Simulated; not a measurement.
# Pt3Se: a trial structure relaxed, part 2 of 3

Where does Pt3Se go from the start given, Cu3Au (L1_2) type (Pm-3m, No. 221)?

DFT PBE, scalar-relativistic, plane waves, PAW. The steps go on from the part before.

### 3 Coarse relaxation

Contents of input.yaml:

```yaml
crystal:
  lattice:
    - [4.1237911715, 0.0, 0.0]
    - [0.0, 4.1237911715, 0.0]
    - [0.0, 0.0, 4.1237911715]
  atoms:
    - { symbol: Pt, position: [0.0, 0.5, 0.5] }
    - { symbol: Pt, position: [0.5, 0.0, 0.5] }
    - { symbol: Pt, position: [0.5, 0.5, 0.0] }
    - { symbol: Se, position: [0.0, 0.0, 0.0] }
basis:
  ecutwfc: 420
kpoints:
  mp_grid: { grid: [4, 4, 4] }
hamiltonian:
  xc: pbe
scf:
  occupations: { method: gaussian, width: 0.1 }
  lower_state_search: "off"
output:
  forces: true
  stress: true
  eigenvalues: true
relax:
  adjacent_minimum: "off"
  f_tol: 0.04
  max_steps: 70
  cell: { stress_tol: 0.4 }
```

On the command line:

```bash
dft run input.yaml --threads 1 --pin off --max-ram 2560MiB --backend cpu --events-out ev --progress --plain --runs-dir out
```

Standard output:

```text
Warning: RAYON_NUM_THREADS=1 ignored (pool sized by the plan → 1); use --threads N
Engine: dft, x86_64-unknown-linux-gnu
Pseudopotentials: kind: paw
Pseudopotential: Pt, paw, valence charge 18, recommended cutoff 420 eV (normal), Pt.paw
Pseudopotential: Se, paw, valence charge 16, recommended cutoff 420 eV (normal), Se.paw
Functional definition: PBE
  parameter kappa = 0.804
  parameter beta = 0.06672455060314922
  exchange = pbe_x(kappa = kappa, mu = beta*pi^2/3)
  correlation = pbe_c(beta = beta)
Crystal: 4 atoms, lattice volume = 70.128 Å³
Basis set: ecut = 420 eV, 1357 PW (Γ), exchange–correlation on 60×60×60 points (8 copies of the dense FFT grid, shifted against one another)
Bands: 42, of which v1, the nominal top of the filled ones, is band 35 counted from 1 (34 counted from 0)
Symmetry: 48 space group operations
Space group: Pm-3m (ITA 221), of the structure as read, at distance tolerance 4.1e-5 Å
k-points: 10 of 64
Non-local potential: Pt, projectors of the file, l = 0: 3, l = 1: 2, l = 2: 2, l = 3: 1
Non-local potential: Se, projectors of the file, l = 0: 2, l = 1: 2, l = 2: 3, l = 3: 1
PAW form: soft (Blöchl's): semilocal exchange-correlation on the pseudo side does not see the compensation charge
PAW one-centre angular grid: Pt, 590 points (default); XC on 64 Gauss nodes
PAW one-centre angular grid: Se, 590 points (default); XC on 64 Gauss nodes
Initial density: superposition of atomic densities (neutral atoms: chi_scale 0, normalization atom), corrected by the library's trained network
Initial wavefunctions: pseudopotential atomic-orbital guess
Functional: x = pbe(κ = 0.804, μ = 0.2195149727645171), c = pbe(β = 0.06672455060314922)
SCF iter   1: F=—  HF=-43036.744441 eV  |F-HF|=—  |Δ(HF+E_count)|=         —  Δρ=5.08e-3  dr2=2.01e-2  ethr=1.77e-3  ⟨swp⟩=5.7  Hψ=1424  notcnv=0  defer=3
preconditioner: auto → Kerker (q_TF=auto, 2.727 Å⁻¹)  [metal: Δε(μ)=0.030 eV  Ē_g=7.595 eV  σ=0.100 eV  W_gap=0.17  n_scr=26 (ndim 8)  ℏωp=26.6 eV  f_vac=0.000  D(μ)=8.21/eV (n_scr^D=122)]
SCF iter   2: F=—  HF=-43036.744548 eV  |F-HF|=—  |Δ(HF+E_count)|=   1.07e-4  Δρ=2.85e-3  dr2=8.74e-3  ethr=2.88e-5  ⟨swp⟩=2.0  Hψ=594  notcnv=0  defer=3
SCF iter   3: F=—  HF=-43036.742519 eV  |F-HF|=—  |Δ(HF+E_count)|=   2.03e-3  Δρ=5.75e-4  dr2=4.84e-4  ethr=1.25e-5  ⟨swp⟩=2.1  Hψ=530  notcnv=0  defer=3
SCF iter   4: F=—  HF=-43036.742423 eV  |F-HF|=—  |Δ(HF+E_count)|=   9.63e-5  Δρ=1.38e-4  dr2=1.86e-5  ethr=6.92e-7  ⟨swp⟩=2.0  Hψ=567  notcnv=0  defer=3
SCF iter   5: F=—  HF=-43036.742418 eV  |F-HF|=—  |Δ(HF+E_count)|=   4.95e-6  Δρ=6.61e-5  dr2=3.01e-6  ethr=2.65e-8  ⟨swp⟩=2.0  Hψ=619  notcnv=0  defer=3
SCF iter   6: F=—  HF=-43036.742418 eV  |F-HF|=—  |Δ(HF+E_count)|=   1.83e-7  Δρ=2.11e-5  dr2=2.68e-7  ethr=4.31e-9  ⟨swp⟩=2.1  Hψ=625  notcnv=0  defer=3
SCF iter   7: F=-43036.742418 eV  HF=-43036.742418 eV  |F-HF|=1.60e-10  |Δ(HF+E_count)|=   8.38e-8  Δρ=5.31e-6  dr2=2.07e-8  ethr=1.43e-10  ⟨swp⟩=7.1  Hψ=1468  notcnv=0
SCF 1 converged in 7 iterations: F = -43036.742418 eV  dr2 = 2.07e-8
relax step   1: F+E_penalty+E_count = -43036.74241798 eV  Δ(F+E_penalty+E_count) = +0.000e0 eV  max|allowed force component| = 4.871e-29 eV/Å  Δτ_max = 0.0000 Å  P = -10.252 GPa  Ω = 70.128 Å³  (7 SCF iters, dr2 threshold 1.00e-7 eV, accepted)
Crystal: 4 atoms, lattice volume = 60.363 Å³
Basis set: ecut = 420 eV, 1189 PW (Γ), exchange–correlation on 60×60×60 points (8 copies of the dense FFT grid, shifted against one another)
Initial density: handed on by an earlier stage of this run
Initial wavefunctions: those handed on with the density
iter 1 solved again at ethr=3.47e-5 eV; its pass at ethr=3.10e-3 eV (dr2=2.43e-2 eV) is discarded
SCF iter   1: F=—  HF=-43036.612788 eV  |F-HF|=—  |Δ(HF+E_count)|=         —  Δρ=7.95e-3  dr2=2.43e-2  ethr=3.47e-5  ⟨swp⟩=1.6  Hψ=2233  notcnv=0
preconditioner: auto → Kerker (q_TF=auto, 2.796 Å⁻¹)  [metal: Δε(μ)=0.006 eV  Ē_g=8.787 eV  σ=0.100 eV  W_gap=0.03  n_scr=26 (ndim 8)  ℏωp=28.7 eV  f_vac=0.000  D(μ)=6.70/eV (n_scr^D=80)]
SCF iter   2: F=—  HF=-43036.609959 eV  |F-HF|=—  |Δ(HF+E_count)|=   2.83e-3  Δρ=4.65e-3  dr2=8.07e-3  ethr=3.47e-5  ⟨swp⟩=1.0  Hψ=420  notcnv=0
SCF iter   3: F=—  HF=-43036.608987 eV  |F-HF|=—  |Δ(HF+E_count)|=   9.72e-4  Δρ=6.91e-4  dr2=3.68e-4  ethr=1.15e-5  ⟨swp⟩=2.1  Hψ=560  notcnv=0
SCF iter   4: F=—  HF=-43036.608904 eV  |F-HF|=—  |Δ(HF+E_count)|=   8.38e-5  Δρ=2.90e-4  dr2=1.10e-4  ethr=5.25e-7  ⟨swp⟩=2.0  Hψ=568  notcnv=0
SCF iter   5: F=—  HF=-43036.608876 eV  |F-HF|=—  |Δ(HF+E_count)|=   2.73e-5  Δρ=1.18e-4  dr2=1.40e-5  ethr=1.57e-7  ⟨swp⟩=2.0  Hψ=602  notcnv=0
SCF iter   6: F=—  HF=-43036.608873 eV  |F-HF|=—  |Δ(HF+E_count)|=   3.53e-6  Δρ=2.78e-5  dr2=4.70e-7  ethr=2.00e-8  ⟨swp⟩=2.0  Hψ=553  notcnv=0
SCF iter   7: F=-43036.608873 eV  HF=-43036.608873 eV  |F-HF|=7.20e-10  |Δ(HF+E_count)|=   1.90e-8  Δρ=4.78e-6  dr2=9.01e-9  ethr=5.71e-10  ⟨swp⟩=4.9  Hψ=1596  notcnv=0
SCF 2 converged in 7 iterations: F = -43036.608873 eV  dr2 = 9.01e-9
relax step   2: F+E_penalty+E_count = -43036.60887282 eV  Δ(F+E_penalty+E_count) = +1.335e-1 eV  max|allowed force component| = 1.101e-29 eV/Å  Δτ_max = 0.0000 Å  P = +19.433 GPa  Ω = 60.363 Å³  energy of the carried Pulay correction = +2.854e-3 eV  (7 SCF iters, dr2 threshold 4.00e-7 eV, rejected (line search))
Crystal: 4 atoms, lattice volume = 66.418 Å³
Basis set: ecut = 420 eV, 1309 PW (Γ), exchange–correlation on 60×60×60 points (8 copies of the dense FFT grid, shifted against one another)
iter 1 solved again at ethr=1.25e-5 eV; its pass at ethr=3.10e-3 eV (dr2=8.73e-3 eV) is discarded
SCF iter   1: F=—  HF=-43036.894452 eV  |F-HF|=—  |Δ(HF+E_count)|=         —  Δρ=4.79e-3  dr2=9.31e-3  ethr=1.25e-5  ⟨swp⟩=2.0  Hψ=1920  notcnv=0
preconditioner: auto → Kerker (q_TF=auto, 2.752 Å⁻¹)  [metal: Δε(μ)=0.028 eV  Ē_g=8.003 eV  σ=0.100 eV  W_gap=0.16  n_scr=26 (ndim 8)  ℏωp=27.3 eV  f_vac=0.000  D(μ)=7.52/eV (n_scr^D=92)]
SCF iter   2: F=—  HF=-43036.893940 eV  |F-HF|=—  |Δ(HF+E_count)|=   5.12e-4  Δρ=2.86e-3  dr2=3.26e-3  ethr=1.25e-5  ⟨swp⟩=1.0  Hψ=420  notcnv=0
SCF iter   3: F=—  HF=-43036.893841 eV  |F-HF|=—  |Δ(HF+E_count)|=   9.95e-5  Δρ=3.62e-4  dr2=8.26e-5  ethr=4.65e-6  ⟨swp⟩=2.2  Hψ=556  notcnv=0
SCF iter   4: F=—  HF=-43036.893834 eV  |F-HF|=—  |Δ(HF+E_count)|=   6.49e-6  Δρ=1.68e-4  dr2=2.97e-5  ethr=1.18e-7  ⟨swp⟩=2.2  Hψ=671  notcnv=0
SCF iter   5: F=—  HF=-43036.893812 eV  |F-HF|=—  |Δ(HF+E_count)|=   2.18e-5  Δρ=5.23e-5  dr2=3.87e-6  ethr=4.25e-8  ⟨swp⟩=2.1  Hψ=589  notcnv=0
SCF iter   6: F=—  HF=-43036.893820 eV  |F-HF|=—  |Δ(HF+E_count)|=   7.56e-6  Δρ=1.56e-5  dr2=2.53e-7  ethr=5.52e-9  ⟨swp⟩=2.0  Hψ=552  notcnv=0
SCF iter   7: F=—  HF=-43036.893820 eV  |F-HF|=—  |Δ(HF+E_count)|=   2.76e-8  Δρ=3.87e-6  dr2=6.79e-9  ethr=3.62e-10  ⟨swp⟩=2.1  Hψ=596  notcnv=0
SCF iter   8: F=-43036.893820 eV  HF=-43036.893820 eV  |F-HF|=6.55e-11  |Δ(HF+E_count)|=  5.17e-10  Δρ=8.69e-7  dr2=3.69e-10  ethr=3.66e-12  ⟨swp⟩=4.0  Hψ=1336  notcnv=0
SCF 3 converged in 8 iterations: F = -43036.893820 eV  dr2 = 3.69e-10
relax step   3: F+E_penalty+E_count = -43036.89381983 eV  Δ(F+E_penalty+E_count) = -1.514e-1 eV  max|allowed force component| = 7.223e-30 eV/Å  Δτ_max = 0.0000 Å  P = -2.186 GPa  Ω = 66.418 Å³  energy of the carried Pulay correction = +1.036e-3 eV  (8 SCF iters, accepted)
Crystal: 4 atoms, lattice volume = 65.479 Å³
iter 1 solved again at ethr=3.88e-7 eV; its pass at ethr=3.10e-3 eV (dr2=2.72e-4 eV) is discarded
SCF iter   1: F=—  HF=-43036.899457 eV  |F-HF|=—  |Δ(HF+E_count)|=         —  Δρ=7.29e-4  dr2=2.28e-4  ethr=3.88e-7  ⟨swp⟩=2.0  Hψ=1836  notcnv=0
preconditioner: auto → Kerker (q_TF=auto, 2.759 Å⁻¹)  [metal: Δε(μ)=0.019 eV  Ē_g=8.110 eV  σ=0.100 eV  W_gap=0.10  n_scr=26 (ndim 8)  ℏωp=27.5 eV  f_vac=0.000  D(μ)=7.29/eV (n_scr^D=92)]
SCF iter   2: F=—  HF=-43036.899438 eV  |F-HF|=—  |Δ(HF+E_count)|=   1.95e-5  Δρ=4.30e-4  dr2=7.80e-5  ethr=3.26e-7  ⟨swp⟩=1.0  Hψ=420  notcnv=0
SCF iter   3: F=—  HF=-43036.899431 eV  |F-HF|=—  |Δ(HF+E_count)|=   7.19e-6  Δρ=6.07e-5  dr2=2.97e-6  ethr=1.11e-7  ⟨swp⟩=2.0  Hψ=556  notcnv=0
SCF iter   4: F=—  HF=-43036.899430 eV  |F-HF|=—  |Δ(HF+E_count)|=   3.11e-7  Δρ=2.30e-5  dr2=7.87e-7  ethr=4.24e-9  ⟨swp⟩=2.6  Hψ=646  notcnv=0
iter 5 did not close the SCF: its close was put off for the readings that it lacked (scf_convergence_deferred on its scf_iter line)
SCF iter   5: F=-43036.899430 eV  HF=-43036.899430 eV  |F-HF|=7.19e-8  |Δ(HF+E_count)|=   2.12e-7  Δρ=1.07e-5  dr2=1.16e-7  ethr=1.12e-9  ⟨swp⟩=2.0  Hψ=600  notcnv=0
SCF iter   6: F=-43036.899430 eV  HF=-43036.899430 eV  |F-HF|=3.01e-9  |Δ(HF+E_count)|=   2.82e-8  Δρ=2.88e-6  dr2=6.31e-9  ethr=1.66e-10  ⟨swp⟩=2.1  Hψ=1367  notcnv=0
SCF 4 converged in 6 iterations: F = -43036.899430 eV  dr2 = 6.31e-9
relax step   4: F+E_penalty+E_count = -43036.89943006 eV  Δ(F+E_penalty+E_count) = -5.610e-3 eV  max|allowed force component| = 2.774e-29 eV/Å  Δτ_max = 0.0000 Å  P = +0.402 GPa  Ω = 65.479 Å³  energy of the carried Pulay correction = +1.307e-3 eV  (6 SCF iters, dr2 threshold 4.00e-7 eV, accepted)
Crystal: 4 atoms, lattice volume = 65.617 Å³
iter 1 solved again at ethr=4.38e-9 eV; its pass at ethr=3.10e-3 eV (dr2=3.07e-6 eV) is discarded
SCF iter   1: F=—  HF=-43036.899563 eV  |F-HF|=—  |Δ(HF+E_count)|=         —  Δρ=1.08e-4  dr2=5.09e-6  ethr=4.38e-9  ⟨swp⟩=3.1  Hψ=1838  notcnv=0
preconditioner: auto → Kerker (q_TF=auto, 2.758 Å⁻¹)  [metal: Δε(μ)=0.020 eV  Ē_g=8.094 eV  σ=0.100 eV  W_gap=0.11  n_scr=26 (ndim 8)  ℏωp=27.5 eV  f_vac=0.000  D(μ)=7.32/eV (n_scr^D=92)]
SCF iter   2: F=—  HF=-43036.899566 eV  |F-HF|=—  |Δ(HF+E_count)|=   3.34e-6  Δρ=6.36e-5  dr2=1.69e-6  ethr=4.38e-9  ⟨swp⟩=2.3  Hψ=578  notcnv=0
iter 3 did not close the SCF: its close was put off for the readings that it lacked (scf_convergence_deferred on its scf_iter line)
SCF iter   3: F=-43036.899566 eV  HF=-43036.899566 eV  |F-HF|=3.35e-8  |Δ(HF+E_count)|=   1.35e-7  Δρ=8.85e-6  dr2=5.69e-8  ethr=2.41e-9  ⟨swp⟩=2.0  Hψ=553  notcnv=0
iter 4 did not close the SCF: its close was put off for the readings that it lacked (scf_convergence_deferred on its scf_iter line)
SCF iter   4: F=-43036.899566 eV  HF=-43036.899566 eV  |F-HF|=1.45e-8  |Δ(HF+E_count)|=   8.77e-9  Δρ=3.48e-6  dr2=1.70e-8  ethr=8.12e-11  ⟨swp⟩=2.3  Hψ=591  notcnv=0
iter 5 did not close the SCF: its close was put off for the readings that it lacked (scf_convergence_deferred on its scf_iter line)
SCF iter   5: F=-43036.899566 eV  HF=-43036.899566 eV  |F-HF|=1.82e-9  |Δ(HF+E_count)|=   3.89e-9  Δρ=1.51e-6  dr2=2.74e-9  ethr=2.42e-11  ⟨swp⟩=2.1  Hψ=599  notcnv=0
SCF iter   6: F=-43036.899566 eV  HF=-43036.899566 eV  |F-HF|=2.18e-11  |Δ(HF+E_count)|=  6.84e-10  Δρ=3.80e-7  dr2=1.07e-10  ethr=3.92e-12  ⟨swp⟩=1.5  Hψ=1026  notcnv=0
SCF 5 converged in 6 iterations: F = -43036.899566 eV  dr2 = 1.07e-10
relax step   5: F+E_penalty+E_count = -43036.89956581 eV  Δ(F+E_penalty+E_count) = -1.358e-4 eV  max|allowed force component| = 8.086e-30 eV/Å  Δτ_max = 0.0000 Å  P = +0.007 GPa  Ω = 65.617 Å³  energy of the carried Pulay correction = +1.267e-3 eV  (6 SCF iters, dr2 threshold 4.00e-7 eV, accepted)
Basis set: ecut = 420 eV, 1309 PW (Γ), exchange–correlation on 54×54×54 points (8 copies of the dense FFT grid, shifted against one another)
Initial wavefunctions: pseudopotential atomic-orbital guess (no wavefunctions were taken with the density)
iter 1 solved again at ethr=9.73e-9 eV; its pass at ethr=3.10e-3 eV (dr2=6.81e-6 eV) is discarded
SCF iter   1: F=—  HF=-43036.898079 eV  |F-HF|=—  |Δ(HF+E_count)|=         —  Δρ=1.67e-4  dr2=3.04e-6  ethr=9.73e-9  ⟨swp⟩=4.3  Hψ=2739  notcnv=0
SCF iter   2: F=—  HF=-43036.898059 eV  |F-HF|=—  |Δ(HF+E_count)|=   2.01e-5  Δρ=8.74e-5  dr2=7.86e-7  ethr=4.35e-9  ⟨swp⟩=2.8  Hψ=778  notcnv=0
SCF iter   3: F=—  HF=-43036.898060 eV  |F-HF|=—  |Δ(HF+E_count)|=   3.52e-7  Δρ=9.73e-6  dr2=1.21e-8  ethr=1.12e-9  ⟨swp⟩=2.6  Hψ=771  notcnv=0
iter 4 did not close the SCF: its close was put off for the readings that it lacked (scf_convergence_deferred on its scf_iter line)
SCF iter   4: F=-43036.898060 eV  HF=-43036.898060 eV  |F-HF|=2.18e-11  |Δ(HF+E_count)|=   5.52e-9  Δρ=1.92e-6  dr2=8.58e-10  ethr=1.73e-11  ⟨swp⟩=2.0  Hψ=750  notcnv=0
iter 5 did not close the SCF: its close was put off for the readings that it lacked (scf_convergence_deferred on its scf_iter line)
SCF iter   5: F=-43036.898060 eV  HF=-43036.898060 eV  |F-HF|=0.00e0  |Δ(HF+E_count)|=  3.06e-10  Δρ=4.57e-7  dr2=6.05e-11  ethr=1.23e-12  ⟨swp⟩=2.1  Hψ=637  notcnv=0
SCF iter   6: F=-43036.898060 eV  HF=-43036.898060 eV  |F-HF|=2.18e-11  |Δ(HF+E_count)|=    0.00e0  Δρ=6.10e-8  dr2=2.10e-12  ethr=1.00e-12  ⟨swp⟩=2.0  Hψ=1089  notcnv=0
SCF 6 converged in 6 iterations: F = -43036.898060 eV  dr2 = 2.10e-12
relax step   6: F+E_penalty+E_count = -43036.89805970 eV  Δ(F+E_penalty+E_count) = +1.506e-3 eV  max|allowed force component| = 6.311e-30 eV/Å  Δτ_max = 0.0000 Å  P = +0.023 GPa  Ω = 65.617 Å³  stress off target by 2.26e-2 GPa  SCF on the basis re-selected at this cell (its energy is not comparable with the rows above)  (6 SCF iters)
basis re-selected at this cell: Δ(F+E_penalty+E_count) = +1.506e-3 eV, ΔP = +0.015 GPa vs the last step (what re-selecting the basis moved, of the pressure what is left beyond the Pulay correction that the steps carried, after the strain that the cell walked since its last selection, with what the two solves' SCF thresholds leave and, on support functions, any second-order correction that the steps lacked; it is no measure of the basis error at this ecutwfc). The dense FFT grid was sized anew with the basis: this SCF ran on 27×27×27 points, the steps before it on 30×30×30, so part of this shift can come from that change (see relax.cell in the input reference). This SCF's stress stands 2.26e-2 GPa from its target on what of the cell is left free (relax.cell.stress_tol is 4.00e-1 GPa) and its largest allowed force component is 6.31e-30 eV/Å (relax.f_tol is 4.00e-2 eV/Å): within both
SCF converged after 6 iterations
Free energy (F): -43036.898060 eV
Harris-Foulkes:  -43036.898060 eV  (|F-HF|=2.18e-11)
Internal energy: -43036.861482 eV  (E = F + TS)
E sigma→0 (E₀):  -43036.879771 eV
Entropy (-TS):   -0.036578 eV (-9.144 meV/atom)
Fermi energy:    19.720558 eV
--- Per-component energies (eV) ---
  E_band       = -788.059553
  E_kinetic    = 2029.949917
  E_local      = -6578.366455  (includes V_loc(G=0)·N_el)
  E_nonlocal   = 10.503899
  E_hartree    = 2703.649801
  E_xc         = -888.094355
  E_vxc        = -1004.779410  (∫ρ·V_xc dr)
  E_paw        = -30276.801601  (= ΣΔE_a)
  E_vpaw       = -652.667113  (= ΣTr[D̂ρ^β])
  E_aug_tail   = -0.000017  (compensation charges beyond the density's cutoff)
  E_ewald      = -10037.702672
  E_smearing   = -0.036578  (= −TS)
  E_closure    = 0.000000  (closes the sum)
  Σ components = -43036.898060   (vs F -43036.898060, Δ=0.00e0)
--- Forces (eV/Å), atoms counted from 1 ---
  atom   1  Pt     0.00000000     0.00000000    -0.00000000
  atom   2  Pt    -0.00000000     0.00000000    -0.00000000
  atom   3  Pt    -0.00000000    -0.00000000    -0.00000000
  atom   4  Se    -0.00000000     0.00000000    -0.00000000
  max |Σ_I F_I| component: 9.47e-30 eV/Å
--- Stress (GPa, compression-positive) ---
        0.022592      -0.000000       0.000000
       -0.000000       0.022592      -0.000000
        0.000000      -0.000000       0.022592
  P = ⅓ Tr σ = 0.0226 GPa (0.226 kbar)
--- Band table (eV; the first three rows and the last of 10) ---
  k-point 0: bands = ["-78.3871", "-78.3651", "-78.3651", "-32.7392", "-32.7392", "-32.7392", "-32.6048", "-32.6048", "-32.6048", "-32.5022", "-32.5022", "-32.5022", "-29.7892", "-29.7892", "-29.7885", "-29.7885", "-29.7885", "4.4880", "12.5931", "14.4176", "14.4176", "14.5184", "14.5184", "14.5184", "15.9019", "15.9019", "15.9019", "17.0708", "17.4391", "17.4391", "17.4391", "18.8019", "18.8019", "19.6424", "20.1307", "20.1307", "20.1307", "25.6419", "25.6419", "25.6419", "25.8378", "25.8378"]
  k-point 1: bands = ["-78.3843", "-78.3679", "-78.3651", "-32.7208", "-32.7208", "-32.7070", "-32.6105", "-32.6105", "-32.6060", "-32.5375", "-32.5154", "-32.5154", "-29.7891", "-29.7890", "-29.7885", "-29.7882", "-29.7882", "4.7829", "12.2917", "13.6617", "14.2318", "14.2318", "14.7102", "15.0082", "15.8229", "15.8980", "15.8980", "17.1375", "18.1499", "18.3227", "18.3227", "18.7506", "18.8837", "19.0982", "19.4757", "19.4757", "20.1322", "22.9207", "25.8253", "25.8253", "25.8728", "28.1627"]
  k-point 2: bands = ["-78.3797", "-78.3724", "-78.3651", "-32.6961", "-32.6961", "-32.6416", "-32.6220", "-32.6220", "-32.6072", "-32.6059", "-32.5291", "-32.5291", "-29.7889", "-29.7888", "-29.7885", "-29.7879", "-29.7879", "5.1347", "11.2528", "13.9346", "13.9346", "14.3239", "14.9582", "15.9838", "16.5202", "16.5202", "16.5862", "16.7828", "17.4454", "17.5135", "17.5135", "17.8920", "18.0326", "18.9400", "20.1337", "20.3670", "20.3670", "23.4046", "24.8500", "24.8500", "26.1685", "26.5412"]
  k-point 9: bands = ["-78.3724", "-78.3724", "-78.3724", "-32.8019", "-32.7232", "-32.7232", "-32.7232", "-32.5235", "-32.5235", "-32.5235", "-32.5058", "-32.5058", "-29.7888", "-29.7888", "-29.7885", "-29.7885", "-29.7885", "5.3100", "13.8036", "13.8036", "13.8036", "14.5339", "14.5339", "14.5339", "16.2607", "16.2607", "16.2607", "17.1413", "17.4060", "17.4060", "17.4060", "18.0018", "18.0018", "19.4707", "19.7108", "19.7108", "19.7108", "23.4156", "23.4156", "23.4156", "28.2001", "28.2001"]
--- Relaxed structure (5 steps of the walk, 4 accepted, 1 SCFs on fresh bases) ---
  F+E_penalty+E_count = -43036.89805970 eV   max|allowed force component| = 6.311e-30 eV/Å   (the final SCF, on the basis selected at the relaxed cell)
  cell:  # Å, volume = 65.6172 Å³
    - [4.033411946983047, 7.783966858565077e-34, -1.0432120532097527e-34]
    - [2.6481536735324493e-34, 4.033411946983047, 0.0]
    - [1.5246945393065616e-34, 0.0, 4.033411946983047]
  atoms:
    - { symbol: Pt, position: [-2.209574585833218e-47, 0.5, 0.5] }
    - { symbol: Pt, position: [0.5, -4.169512947743825e-48, 0.5] }
    - { symbol: Pt, position: [0.5, 0.5, -4.410061771652123e-49] }
    - { symbol: Se, position: [7.549451960204309e-48, -4.839392282182248e-48, -1.3273761688271309e-48] }
```

Run time: 20 s. Hardware: 1 thread of Intel Xeon Platinum 8259CL at 2.50GHz (Skylake/Cascade Lake), shared host; peak memory 0.41 GiB.

The steps of the relaxation:

| step | energy from step 1 (eV/cell) | largest force component (eV/Å) | pressure (GPa) | volume (Å³) |
| --- | --- | --- | --- | --- |
| 1 | 0.0000 | 0.0000 | -10.25 | 70.13 |
| 2 | 0.1335 | 0.0000 | 19.43 | 60.36 |
| 3 | -0.1514 | 0.0000 | -2.19 | 66.42 |
| 4 | -0.1570 | 0.0000 | 0.40 | 65.48 |
| 5 | -0.1571 | 0.0000 | 0.01 | 65.62 |
| 6 | -0.1556 | 0.0000 | 0.02 | 65.62 |

Step 1 is the start. Step 6 repeats the geometry before it on a plane-wave basis chosen anew for that cell, so its energy need not be comparable with the rows above. Step 2 was tried and not accepted.

|  | before | after | change |
| --- | --- | --- | --- |
| a (Å) | 4.124 | 4.033 | -2.2 % |
| b (Å) | 4.124 | 4.033 | -2.2 % |
| c (Å) | 4.124 | 4.033 | -2.2 % |
| volume (Å³/atom) | 17.53 | 16.40 | -6.4 % |
| shortest distance (Å) | 2.916 | 2.852 | -2.2 % |
| space group (0.01 Å) | Pm-3m | Pm-3m | same |

Forces and stress were held to the start's 48 operations: a distortion of lower symmetry was not tested.

[end of part 2 of 3]
